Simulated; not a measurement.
# AlH₂Br: search for a transition state

Is there a first-order saddle for this 1,1-elimination, which should form Br2–H3 and break Al1–Br2, Al1–H3, and which two structures does it connect?

The runs use an electronic-structure code, Gaussian basis; PBE0-D4, def2-SVP first, then def2-TZVP.

114 further runs of the same task are left out: 114 set aside as unsound or not needed.

**1. The starting structure**

The guess: 4 atoms, charge 0, spin multiplicity 1.

Atoms are counted from 1 here; the program's logs count them from 0.

Bond lengths: Al1–Br2 2.815 Å, Al1–H4 1.582 Å. Angles: Br2–Al1–H4 176.9°.

Coordinates:

```xyz
4
AlBrH2
Al   -0.5364    0.2694    0.4322
Br    2.0548   -0.7326   -0.0215
H     0.4452   -0.4056   -1.1701
H    -1.9636    0.8689    0.7594
```

Distances that are to change: Br2–H3 2.00 Å, Al1–Br2 2.81 Å, Al1–H3 2.00 Å.

**2. Relaxing the guess with the reacting distances held**

Input file hold/in.yaml:

```yaml
crystal:
  periodic: [false, false, false]
  atoms:
    - {symbol: Al, position_ang: [-0.536400, 0.269400, 0.432200]}
    - {symbol: Br, position_ang: [2.054800, -0.732600, -0.021500]}
    - {symbol: H, position_ang: [0.445200, -0.405600, -1.170100]}
    - {symbol: H, position_ang: [-1.963600, 0.868900, 0.759400]}
basis:
  gaussian: {orbitals: def2-SVP}
hamiltonian: {xc: pbe0, dispersion: d4}
relax: {f_tol: 0.08, max_steps: 120, escape_saddle: false, constraints: [{distance: [1, 2]}, {distance: [0, 1]}, {distance: [0, 2]}]}
```

Started as:

```bash
$ dft run in.yaml --threads 2 --pin off --events-out ev --progress --plain --max-ram 4352MiB
```

The runs that follow: Force constants to start from; Saddle search in the small basis; Saddle search in triple zeta; Vibrations at the point found; Relaxing after a step of 0.30 Å one way along the mode; Relaxing after a step of 0.30 Å the other way along the mode.

**Question.** What will these runs give? Wanted: imaginary mode; barrier from the start side; barrier from the end side; energy of the step; pairs that change; zero-point energy at the saddle.

As calculated:

| quantity | value |
| --- | --- |
| imaginary mode | 474i cm⁻¹ |
| barrier from the start side | 275.4 kJ/mol |
| barrier from the end side | 9.5 kJ/mol |
| energy of the step | +265.8 kJ/mol |
| pairs that change | Br2–H3 formed, Al1–Br2 broken, Al1–H3 broken |
| zero-point energy at the saddle | 0.272 eV |

In words: The point has a single imaginary mode (474i cm⁻¹), as a transition state must. It joins the planned start and end. At PBE0-D4/def2-TZVP the electronic barrier is 275.4 kJ/mol, about 111 kT at 298 K, and the step runs 265.8 kJ/mol uphill. A step off the saddle overshot and began above it in energy, so the link to its end is likely but not proven. The ends are the nearest minima, not always the lowest complexes.

Cost: 122 of the runs behind this (inputs of 2 to 4 atoms) took 0.1 to 21 s of wall time each (median 0.62 s), on 2 threads of Intel Xeon Platinum 8559C. Of these: PBE0-D4/def2-SVP (5 runs, 4 atoms), 0.35 to 10 s each; PBE0-D4/def2-TZVP relaxation (2 runs, 2 atoms), 0.5 to 0.85 s each; PBE0-D4/def2-TZVP vibrational analysis (5 runs, 2 to 4 atoms), 1.1 to 15 s each; PBE0-D4/def2-TZVP (2 runs, 4 atoms), 7 to 21 s each. Each time covers all that its run computed. The hosts were shared, so the times are rough. The program was a development build.
